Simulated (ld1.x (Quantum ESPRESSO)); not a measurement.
# Pseudopotential generation for fluorine: ultrasoft, PBEsol

Aim: build the potential from the settings below, then test how well it stands in for the atom: other configurations, scattering, ghost states and the plane-wave cutoff that it needs.

Program: ld1.x (Quantum ESPRESSO) 7.5. Reference atom: PBEsol, scalar-relativistic, spherical and spin-unpolarised. All values are calculated.

### Step 1. The atom and the settings

Typed settings, in words:

| Quantity | Value |
| --- | --- |
| element | fluorine (F, Z = 9) |
| type | ultrasoft |
| frozen core | [He] |
| valence charge | 7 |
| reference configuration | 2s2 2p5 |
| partial waves | 2s (bound): rcut 0.65, rcutus 0.85 bohr; 2s channel at -1.85 Ry: rcut 0.65, rcutus 0.85 bohr; 2p (bound): rcut 0.70, rcutus 0.90 bohr; 2p channel at -0.05 Ry: rcut 0.70, rcutus 0.90 bohr; 3d channel at 0.35 Ry: rcut 0.70, rcutus 0.95 bohr; 3d channel at 2.6 Ry: rcut 0.70, rcutus 0.95 bohr |
| local potential | all-electron potential smoothed inside 0.95 bohr (lloc = -2) |
| core correction | Bessel-smoothed model core, default radius (core density twice the valence density) |
| augmentation charge | PSQ, radius 0.55 bohr |

The outer shells as boxes (Hund's rule for the drawing; the calculation is spin-unpolarised):

```
[He] core
2s [↑↓]
2p [↑↓][↑↓][↑ ]
```

### Step 2. The generation run

F.in reads:

```
 &input
   title='F', zed=9., rel=1, dft='PBESOL', iswitch=3,
   config='[He] 2s2 2p5 3d-2',
   nld=3, rlderiv=1.05, eminld=-4.0, emaxld=5.0, deld=0.02
 /
 &inputp
   pseudotype=3, tm=.true., lloc=-2, rcloc=0.95,
   nlcc=.true., new_core_ps=.true.,
   which_augfun='PSQ', rmatch_augfun=0.55,
   file_pseudopw='F.UPF', file_wfcaegen='ae.wfc', file_wfcncgen='nc.wfc', file_beta='beta', file_chi='chi', file_wfcusgen='us.wfc'
 /
6
2S  1  0   2.00   0.00  0.65  0.85  0.0
2S  1  0   0.00  -1.85  0.65  0.85  0.0
2P  2  1   5.00   0.00  0.70  0.90  0.0
2P  2  1   0.00  -0.05  0.70  0.90  0.0
3D  3  2  -2.00   0.35  0.70  0.95  0.0
3D  3  2  -2.00   2.60  0.70  0.95  0.0
 &test
   configts(1)='2s2 2p5'
 /
```

The run is started by

```sh
$ ld1.x < F.in > F.out
```

Output in F.out (without the banner and most projector matrices):

```text
     Program LD1 v.7.5
     --------------------------- All-electron run ----------------------------

     F
     scalar relativistic calculation

     atomic number is  9.00
     dft =PBESOL   lsd =0 sic =0 latt =0  beta=0.20 tr2=1.0E-14
     Exchange-correlation= PBESOL
                           (   1   4  10   8   0   0   0)
     mesh =1105 r(mesh) =  99.76081 a.u. xmin = -7.00 dx = 0.01250
     1 Ry =  13.60569312 eV, c = 137.03599908

     n l     nl                  e(Ry)          e(Ha)          e(eV)
     1 0     1S 1( 2.00)       -48.5945       -24.2973      -661.1624
     2 0     2S 1( 2.00)        -2.1844        -1.0922       -29.7204
     2 1     2P 1( 5.00)        -0.8123        -0.4061       -11.0517

     final scf error:  4.9E-15 reached in  22 iterations

     Etot =    -198.896219 Ry,     -99.448109 Ha,   -2706.120913 eV

     Ekin =     198.653027 Ry,      99.326514 Ha,    2702.812129 eV
     Encl =    -476.966171 Ry,    -238.483086 Ha,   -6489.455357 eV
     Eh   =      99.223089 Ry,      49.611545 Ha,    1349.998902 eV
     Exc  =     -19.806164 Ry,      -9.903082 Ha,    -269.476588 eV

     normalization and overlap integrals

     s(1S/1S) =  1.000000  <r> =   0.1767  <r2> =    0.0421  r(max) =   0.1139
     s(2S/2S) =  1.000000  <r> =   1.0060  <r2> =    1.2343  r(max) =   0.7617
     s(2P/2P) =  1.000000  <r> =   1.1047  <r2> =    1.6352  r(max) =   0.7066

     ------------------------ End of All-electron run ------------------------

     --------------------- Generating US pseudopotential ---------------------

      Generating local potential from pseudized AE potential:
      Matching radius rcloc =   0.9500
      Enforcing V''(0)=0 (lloc=-2)

      Local pseudo, rcloc= 0.954 Estimated cut-off energy=    33.98 Ry

      Computing core charge for nlcc:

       r > 0.28 : true rho core
      Core charge pseudized with two Bessel functions
      Integrated core pseudo-charge :   1.45
      Wfc-us  2S rcutus= 0.842  Estimated cut-off energy=    63.98 Ry
      Wfc-us  2S rcutus= 0.842  Estimated cut-off energy=    64.63 Ry
      Wfc-us  2P rcutus= 0.907  Estimated cut-off energy=    92.69 Ry
      Wfc-us  2P rcutus= 0.907  Estimated cut-off energy=    95.01 Ry
      Wfc-us  3D rcutus= 0.954  Estimated cut-off energy=   111.70 Ry
      Wfc-us  3D rcutus= 0.954  Estimated cut-off energy=   113.72 Ry

     Q pseudized with Bessel functions
     Expected ecutrho=    1764.9724 due to l1=  2   l2=  2

     ------------------- End of pseudopotential generation -------------------

     [... the all-electron block is printed once more ...]


     Computing logarithmic derivative in   1.04765
     Computing logarithmic derivative in   1.04765
     Computing the partial wave expansion
     R is outside the sphere for l=    0 j= 0.00
     R is outside the sphere for l=    0 j= 0.00
     R is outside the sphere for l=    1 j= 0.00
     R is outside the sphere for l=    1 j= 0.00
     R is outside the sphere for l=    2 j= 0.00
     R is outside the sphere for l=    2 j= 0.00

     ---------------------- Testing the pseudopotential ----------------------

     F
     scalar relativistic calculation

     atomic number is  9.00   valence charge is  7.00
     dft =PBESOL   lsd =0 sic =0 latt =0  beta=0.20 tr2=1.0E-14
     mesh =1105 r(mesh) =  99.76081 xmin = -7.00 dx = 0.01250

     n l     nl             e AE (Ry)        e PS (Ry)    De AE-PS (Ry)
     1 0     2S   1( 2.00)       -2.18441       -2.18444        0.00003
     2 1     2P   1( 5.00)       -0.81228       -0.81230        0.00002

     eps = 1.4E-15  iter =  4

     Etot =    -198.896219 Ry,     -99.448109 Ha,   -2706.120913 eV
     Etotps =   -53.770129 Ry,     -26.885064 Ha,    -731.579873 eV

     Ekin =      30.289775 Ry,      15.144888 Ha,     412.113390 eV
     Encl =    -104.435831 Ry,     -52.217916 Ha,   -1420.921874 eV
     Ehrt =      42.386027 Ry,      21.193013 Ha,     576.691272 eV
     Ecxc =     -14.895878 Ry,      -7.447939 Ha,    -202.668745 eV
     (Ecc =      -5.482681 Ry,      -2.741341 Ha,     -74.595682 eV)
     Epseu=      -7.114222 Ry,      -3.557111 Ha,     -96.793915 eV

     ---------------------- End of pseudopotential test ----------------------
```

It took 0.85 s on 1 thread, shared host. This counts the later configuration tests of the new file too.

Partial waves on a coarse radial grid (AE all-electron, PS pseudo):

```csv
r (bohr),2p AE,2p PS,2s AE,2s PS
0.047,0.0383,0.0126,-0.3695,0.1111
0.095,0.1276,0.0508,-0.4511,0.2229
0.142,0.2357,0.1103,-0.3736,0.3290
0.190,0.3501,0.1896,-0.2147,0.4326
0.237,0.4568,0.2805,-0.0280,0.5280
0.285,0.5553,0.3808,0.1663,0.6180
0.332,0.6392,0.4807,0.3449,0.6982
0.380,0.7118,0.5788,0.5072,0.7711
0.427,0.7700,0.6662,0.6431,0.8335
0.475,0.8172,0.7431,0.7577,0.8877
0.522,0.8522,0.8039,0.8468,0.9317
0.570,0.8777,0.8504,0.9162,0.9674
0.617,0.8940,0.8811,0.9653,0.9937
0.665,0.9028,0.8988,0.9985,1.0121
0.712,0.9050,0.9051,1.0169,1.0222
0.760,0.9018,0.9029,1.0235,1.0248
0.807,0.8942,0.8949,1.0201,1.0202
0.855,0.8826,0.8828,1.0084,1.0084
0.902,0.8683,0.8683,0.9905,0.9905
0.950,0.8513,0.8513,0.9669,0.9669
0.997,0.8328,0.8328,0.9399,0.9399
1.045,0.8124,0.8124,0.9093,0.9093
1.092,0.7914,0.7914,0.8772,0.8772
1.140,0.7692,0.7692,0.8430,0.8430
1.187,0.7469,0.7469,0.8086,0.8086
1.235,0.7239,0.7239,0.7731,0.7731
```

### Step 3. Transferability test

F.test.in reads:

```
 &input
   title='F', zed=9., rel=1, dft='PBESOL', iswitch=2,
   config='[He] 2s2 2p5 3d-2'
 /
 &test
   file_pseudo='F.UPF', nconf=8,
   configts(1)='2s2 2p5',
   configts(2)='2s2 2p4',
   configts(3)='2s2 2p3',
   configts(4)='2s2 2p2',
   configts(5)='2s2 2p5.3',
   configts(6)='2s2 2p4.5',
   configts(7)='2s1 2p6',
   configts(8)='2s1 2p5'
 /
```

The run is started by

```sh
$ ld1.x < F.test.in > F.test.out
```

F.test.out, the pseudopotential blocks:

```text
     ---------------------- Testing the pseudopotential ----------------------

     F
     scalar relativistic calculation

     atomic number is  9.00   valence charge is  7.00
     dft =PBESOL   lsd =0 sic =0 latt =0  beta=0.20 tr2=1.0E-14
     mesh =1105 r(mesh) =  99.76081 xmin = -7.00 dx = 0.01250

     n l     nl             e AE (Ry)        e PS (Ry)    De AE-PS (Ry)
     1 0     2S   1( 2.00)       -2.18441       -2.18444        0.00003
     2 1     2P   1( 5.00)       -0.81228       -0.81230        0.00002

     eps = 1.4E-15  iter =  4

     Etot =    -198.896219 Ry,     -99.448109 Ha,   -2706.120914 eV
     Etotps =   -53.770129 Ry,     -26.885064 Ha,    -731.579873 eV

     Ekin =      30.289775 Ry,      15.144888 Ha,     412.113390 eV
     Encl =    -104.435831 Ry,     -52.217916 Ha,   -1420.921874 eV
     Ehrt =      42.386027 Ry,      21.193013 Ha,     576.691272 eV
     Ecxc =     -14.895878 Ry,      -7.447939 Ha,    -202.668745 eV
     (Ecc =      -5.482681 Ry,      -2.741341 Ha,     -74.595682 eV)
     Epseu=      -7.114222 Ry,      -3.557111 Ha,     -96.793915 eV

     ---------------------- End of pseudopotential test ----------------------

     ---------------------- Testing the pseudopotential ----------------------

     F
     scalar relativistic calculation

     atomic number is  9.00   valence charge is  7.00
     dft =PBESOL   lsd =0 sic =0 latt =0  beta=0.20 tr2=1.0E-14
     mesh =1105 r(mesh) =  99.76081 xmin = -7.00 dx = 0.01250

     n l     nl             e AE (Ry)        e PS (Ry)    De AE-PS (Ry)
     1 0     2S   1( 2.00)       -3.46782       -3.46774       -0.00009
     2 1     2P   1( 4.00)       -2.07413       -2.07407       -0.00007

     eps = 1.8E-15  iter =  9

     Etot =    -197.476466 Ry,     -98.738233 Ha,   -2686.804198 eV
     Etotps =   -52.350312 Ry,     -26.175156 Ha,    -712.262279 eV
     dEtot_ae =       1.419752 Ry
     dEtot_ps =       1.419817 Ry,   Delta E=      -0.000065 Ry

     Ekin =      28.387093 Ry,      14.193546 Ha,     386.226076 eV
     Encl =     -94.235705 Ry,     -47.117853 Ha,   -1282.142085 eV
     Ehrt =      33.850902 Ry,      16.925451 Ha,     460.564986 eV
     Ecxc =     -13.872504 Ry,      -6.936252 Ha,    -188.745035 eV
     (Ecc =      -5.482681 Ry,      -2.741341 Ha,     -74.595682 eV)
     Epseu=      -6.480098 Ry,      -3.240049 Ha,     -88.166220 eV

     ---------------------- End of pseudopotential test ----------------------

     ---------------------- Testing the pseudopotential ----------------------

     F
     scalar relativistic calculation

     atomic number is  9.00   valence charge is  7.00
     dft =PBESOL   lsd =0 sic =0 latt =0  beta=0.20 tr2=1.0E-14
     mesh =1105 r(mesh) =  99.76081 xmin = -7.00 dx = 0.01250

     n l     nl             e AE (Ry)        e PS (Ry)    De AE-PS (Ry)
     1 0     2S   1( 2.00)       -4.97983       -4.97936       -0.00047
     2 1     2P   1( 3.00)       -3.59242       -3.59232       -0.00010

     eps = 4.7E-15  iter =  7

     Etot =    -194.663071 Ry,     -97.331535 Ha,   -2648.526005 eV
     Etotps =   -49.536882 Ry,     -24.768441 Ha,    -673.983611 eV
     dEtot_ae =       4.233148 Ry
     dEtot_ps =       4.233247 Ry,   Delta E=      -0.000099 Ry

     Ekin =      25.202443 Ry,      12.601222 Ha,     342.896708 eV
     Encl =     -81.849377 Ry,     -40.924688 Ha,   -1113.617499 eV
     Ehrt =      25.157437 Ry,      12.578719 Ha,     342.284368 eV
     Ecxc =     -12.613405 Ry,      -6.306702 Ha,    -171.614113 eV
     (Ecc =      -5.482681 Ry,      -2.741341 Ha,     -74.595682 eV)
     Epseu=      -5.433981 Ry,      -2.716990 Ha,     -73.933074 eV

     ---------------------- End of pseudopotential test ----------------------

     ---------------------- Testing the pseudopotential ----------------------

     F
     scalar relativistic calculation

     atomic number is  9.00   valence charge is  7.00
     dft =PBESOL   lsd =0 sic =0 latt =0  beta=0.20 tr2=1.0E-14
     mesh =1105 r(mesh) =  99.76081 xmin = -7.00 dx = 0.01250

     n l     nl             e AE (Ry)        e PS (Ry)    De AE-PS (Ry)
     1 0     2S   1( 2.00)       -6.68351       -6.68229       -0.00122
     2 1     2P   1( 2.00)       -5.33500       -5.33493       -0.00008

     eps = 2.3E-16  iter =  7

     Etot =    -190.217225 Ry,     -95.108612 Ha,   -2588.037187 eV
     Etotps =   -45.090957 Ry,     -22.545478 Ha,    -613.493718 eV
     dEtot_ae =       8.678994 Ry
     dEtot_ps =       8.679172 Ry,   Delta E=      -0.000178 Ry

     Ekin =      20.705464 Ry,      10.352732 Ha,     281.712190 eV
     Encl =     -67.639857 Ry,     -33.819928 Ha,    -920.287134 eV
     Ehrt =      16.998413 Ry,       8.499206 Ha,     231.275190 eV
     Ecxc =     -11.179305 Ry,      -5.589653 Ha,    -152.102197 eV
     (Ecc =      -5.482681 Ry,      -2.741341 Ha,     -74.595682 eV)
     Epseu=      -3.975672 Ry,      -1.987836 Ha,     -54.091767 eV

     ---------------------- End of pseudopotential test ----------------------

     ---------------------- Testing the pseudopotential ----------------------

     F
     scalar relativistic calculation

     atomic number is  9.00   valence charge is  7.00
     dft =PBESOL   lsd =0 sic =0 latt =0  beta=0.20 tr2=1.0E-14
     mesh =1105 r(mesh) =  99.76081 xmin = -7.00 dx = 0.01250

     n l     nl             e AE (Ry)        e PS (Ry)    De AE-PS (Ry)
     1 0     2S   1( 2.00)       -1.85443       -1.85445        0.00002
     2 1     2P   1( 5.30)       -0.49277       -0.49280        0.00003

     eps = 4.6E-15  iter = 10

     Etot =    -199.091187 Ry,     -99.545594 Ha,   -2708.773594 eV
     Etotps =   -53.965124 Ry,     -26.982562 Ha,    -734.232914 eV
     dEtot_ae =      -0.194968 Ry
     dEtot_ps =      -0.194995 Ry,   Delta E=       0.000026 Ry

     Ekin =      30.617597 Ry,      15.308798 Ha,     416.573624 eV
     Encl =    -106.980376 Ry,     -53.490188 Ha,   -1455.542161 eV
     Ehrt =      44.767981 Ry,      22.383991 Ha,     609.099418 eV
     Ecxc =     -15.143968 Ry,      -7.571984 Ha,    -206.044182 eV
     (Ecc =      -5.482681 Ry,      -2.741341 Ha,     -74.595682 eV)
     Epseu=      -7.226358 Ry,      -3.613179 Ha,     -98.319612 eV

     ---------------------- End of pseudopotential test ----------------------

     ---------------------- Testing the pseudopotential ----------------------

     F
     scalar relativistic calculation

     atomic number is  9.00   valence charge is  7.00
     dft =PBESOL   lsd =0 sic =0 latt =0  beta=0.20 tr2=1.0E-14
     mesh =1105 r(mesh) =  99.76081 xmin = -7.00 dx = 0.01250

     n l     nl             e AE (Ry)        e PS (Ry)    De AE-PS (Ry)
     1 0     2S   1( 2.00)       -2.79410       -2.79410        0.00000
     2 1     2P   1( 4.50)       -1.40819       -1.40816       -0.00002

     eps = 6.7E-15  iter = 11

     Etot =    -198.344238 Ry,     -99.172119 Ha,   -2698.610838 eV
     Etotps =   -53.218111 Ry,     -26.609055 Ha,    -724.069283 eV
     dEtot_ae =       0.551980 Ry
     dEtot_ps =       0.552018 Ry,   Delta E=      -0.000038 Ry

     Ekin =      29.495897 Ry,      14.747949 Ha,     401.312123 eV
     Encl =     -99.639803 Ry,     -49.819901 Ha,   -1355.668579 eV
     Ehrt =      38.191955 Ry,      19.095978 Ha,     519.628022 eV
     Ecxc =     -14.418293 Ry,      -7.209146 Ha,    -196.170870 eV
     (Ecc =      -5.482681 Ry,      -2.741341 Ha,     -74.595682 eV)
     Epseu=      -6.847867 Ry,      -3.423934 Ha,     -93.169978 eV

     ---------------------- End of pseudopotential test ----------------------

     ---------------------- Testing the pseudopotential ----------------------

     F
     scalar relativistic calculation

     atomic number is  9.00   valence charge is  7.00
     dft =PBESOL   lsd =0 sic =0 latt =0  beta=0.20 tr2=1.0E-14
     mesh =1105 r(mesh) =  99.76081 xmin = -7.00 dx = 0.01250

     n l     nl             e AE (Ry)        e PS (Ry)    De AE-PS (Ry)
     1 0     2S   1( 1.00)       -2.22012       -2.21905       -0.00107
     2 1     2P   1( 6.00)       -0.84401       -0.84406        0.00005

     eps = 7.6E-15  iter = 10

     Etot =    -197.522087 Ry,     -98.761043 Ha,   -2687.424895 eV
     Etotps =   -52.396544 Ry,     -26.198272 Ha,    -712.891301 eV
     dEtot_ae =       1.374132 Ry
     dEtot_ps =       1.373585 Ry,   Delta E=       0.000547 Ry

     Ekin =      33.152862 Ry,      16.576431 Ha,     451.067660 eV
     Encl =    -104.160823 Ry,     -52.080411 Ha,   -1417.180186 eV
     Ehrt =      42.137563 Ry,      21.068781 Ha,     573.310749 eV
     Ecxc =     -14.856333 Ry,      -7.428167 Ha,    -202.130709 eV
     (Ecc =      -5.482681 Ry,      -2.741341 Ha,     -74.595682 eV)
     Epseu=      -8.669813 Ry,      -4.334907 Ha,    -117.958815 eV

     ---------------------- End of pseudopotential test ----------------------

     ---------------------- Testing the pseudopotential ----------------------

     F
     scalar relativistic calculation

     atomic number is  9.00   valence charge is  7.00
     dft =PBESOL   lsd =0 sic =0 latt =0  beta=0.20 tr2=1.0E-14
     mesh =1105 r(mesh) =  99.76081 xmin = -7.00 dx = 0.01250

     n l     nl             e AE (Ry)        e PS (Ry)    De AE-PS (Ry)
     1 0     2S   1( 1.00)       -3.48092       -3.47946       -0.00147
     2 1     2P   1( 5.00)       -2.08348       -2.08324       -0.00025

     eps = 9.8E-15  iter =  8

     Etot =    -196.080875 Ry,     -98.040438 Ha,   -2667.816217 eV
     Etotps =   -50.955343 Ry,     -25.477672 Ha,    -693.282763 eV
     dEtot_ae =       2.815343 Ry
     dEtot_ps =       2.814786 Ry,   Delta E=       0.000558 Ry

     Ekin =      31.506096 Ry,      15.753048 Ha,     428.662280 eV
     Encl =     -94.196869 Ry,     -47.098434 Ha,   -1281.613690 eV
     Ehrt =      33.777413 Ry,      16.888706 Ha,     459.565113 eV
     Ecxc =     -13.864920 Ry,      -6.932460 Ha,    -188.641845 eV
     (Ecc =      -5.482681 Ry,      -2.741341 Ha,     -74.595682 eV)
     Epseu=      -8.177064 Ry,      -4.088532 Ha,    -111.254620 eV

     ---------------------- End of pseudopotential test ----------------------
```

The tests as a table, with energies relative to 2s2 2p5.

| valence configuration | charge | ΔE all-electron (eV) | error AE − PS (meV) |
| --- | --- | --- | --- |
| 2s2 2p4 | +1 | 19.317 | -0.9 |
| 2s2 2p3 | +2 | 57.595 | -1.3 |
| 2s2 2p2 | +3 | 118.084 | -2.4 |
| 2s2 2p5.3 | -0.3 | -2.653 | +0.4 |
| 2s2 2p4.5 | +0.5 | 7.510 | -0.5 |
| 2s1 2p6 | 0 | 18.696 | +7.4 |
| 2s1 2p5 | +1 | 38.305 | +7.6 |

### Step 4. Logarithmic derivatives

Taken from the files of the generation run. The phase is arctan(r·u′/u) with u = r·R, unwrapped, with energies in Ry. A pole is an energy at which the radial function vanishes at the test radius. The pseudo phase is shifted by a multiple of π to meet the all-electron one at the reference energy. Levels narrower than the energy grid can be missing from the poles. The last column is the largest difference on the grid between −1 and +1 Ry.

| channel | radius (bohr) | reference (Ry) | poles AE | poles PS | window around the reference with phases within 0.05 rad (Ry) | largest difference near zero (rad) |
| --- | --- | --- | --- | --- | --- | --- |
| s | 1.05 | -2.18 | 4.01 | 3.96 | the whole range | 0.001 |
| p | 1.05 | -0.81 | 3.74 | 3.74 | the whole range | 0.000 |
| d | 1.05 | 0.35 | none | none | the whole range | 0.000 |

Phases (rad) along the scan:

```csv
E (Ry),s AE,s PS,p AE,p PS
-4.00,0.345,0.345,0.900,0.900
-3.52,0.106,0.106,0.817,0.817
-3.04,-0.172,-0.172,0.705,0.705
-2.56,-0.452,-0.452,0.550,0.550
-2.08,-0.698,-0.698,0.334,0.334
-1.60,-0.892,-0.892,0.044,0.044
-1.12,-1.041,-1.041,-0.296,-0.296
-0.64,-1.154,-1.154,-0.621,-0.621
-0.16,-1.241,-1.241,-0.881,-0.881
0.32,-1.309,-1.310,-1.070,-1.070
0.80,-1.364,-1.365,-1.206,-1.206
1.28,-1.410,-1.411,-1.306,-1.306
1.76,-1.448,-1.449,-1.382,-1.383
2.24,-1.481,-1.482,-1.442,-1.443
2.72,-1.509,-1.510,-1.491,-1.491
3.20,-1.534,-1.536,-1.532,-1.532
3.68,-1.556,-1.558,-1.567,-1.567
4.16,-1.577,-1.579,-1.597,-1.598
4.64,-1.595,-1.598,-1.625,-1.625
```

### Step 5. Plane-wave convergence, by spherical Bessel functions

This step uses the generator's waves and projectors in a separate script. Basis: spherical Bessel functions vanishing at 20 bohr, q² up to the cutoff; potential fixed at the reference.

All-electron valence levels (Ry): 2s -2.1844, 2p -0.8123. The lowest levels of each channel (Ry) by cutoff; the last column sums, over occupied levels, occupation times the distance from the level at 400 Ry. A positive value at high cutoff is not a bound level.

```csv
cutoff (Ry),s #1,p #1,d #1,f #1,Σ f·Δε (mRy)
8,-1.9563,-0.0048,0.0803,0.1209,4499.5
15,-2.1444,-0.1365,0.0803,0.1209,3464.7
21,-2.1790,-0.2656,0.0803,0.1209,2750.0
35,-2.1849,-0.5920,0.0803,0.1209,1106.6
45,-2.1850,-0.7133,0.0803,0.1209,499.6
60,-2.1850,-0.7844,0.0803,0.1209,143.9
80,-2.1852,-0.8102,0.0803,0.1209,14.8
90,-2.1853,-0.8121,0.0803,0.1209,5.3
110,-2.1853,-0.8127,0.0803,0.1209,1.9
140,-2.1854,-0.8128,0.0803,0.1209,1.3
160,-2.1854,-0.8130,0.0803,0.1209,0.5
200,-2.1854,-0.8130,0.0803,0.1209,0.2
400,-2.1854,-0.8131,0.0803,0.1209,0.0
```

The sum stays within 10 mRy from 90 Ry and within 1 mRy from 160 Ry. The sum leaves out empty levels, which can need more. Ghost test: no level below the all-electron spectrum of its channel (s, p, d, f tested).

### Step 6. Outcome

| quantity | value |
| --- | --- |
| cutoffs for 10 and 1 mRy, occupied levels | 90 Ry and 160 Ry |
| bound ghosts | none found |
| largest test error (AE − PS) | +7.6 meV, for 2s1 2p5 |
| largest phase difference near zero energy, channels read | 0.001 rad |
| lowest eigenvalue of the overlap (Bessel basis) | 0.564 (s) |
| density cutoff estimated by the generator | 1765 Ry |

What this shows: By total energies transferability is good: the largest error is 7.6 meV on 38.3 eV, for 2s1 2p5. By its cutoff, 90 Ry for the looser tolerance, it is hard. The slowest occupied level is 2p: taken alone it needs 100 Ry to come within 1 mRy, against 30 Ry for 2s. The Bessel-basis test finds no level below the valence levels. Near zero energy the phases of the channels with partial waves agree within 0.001 rad.
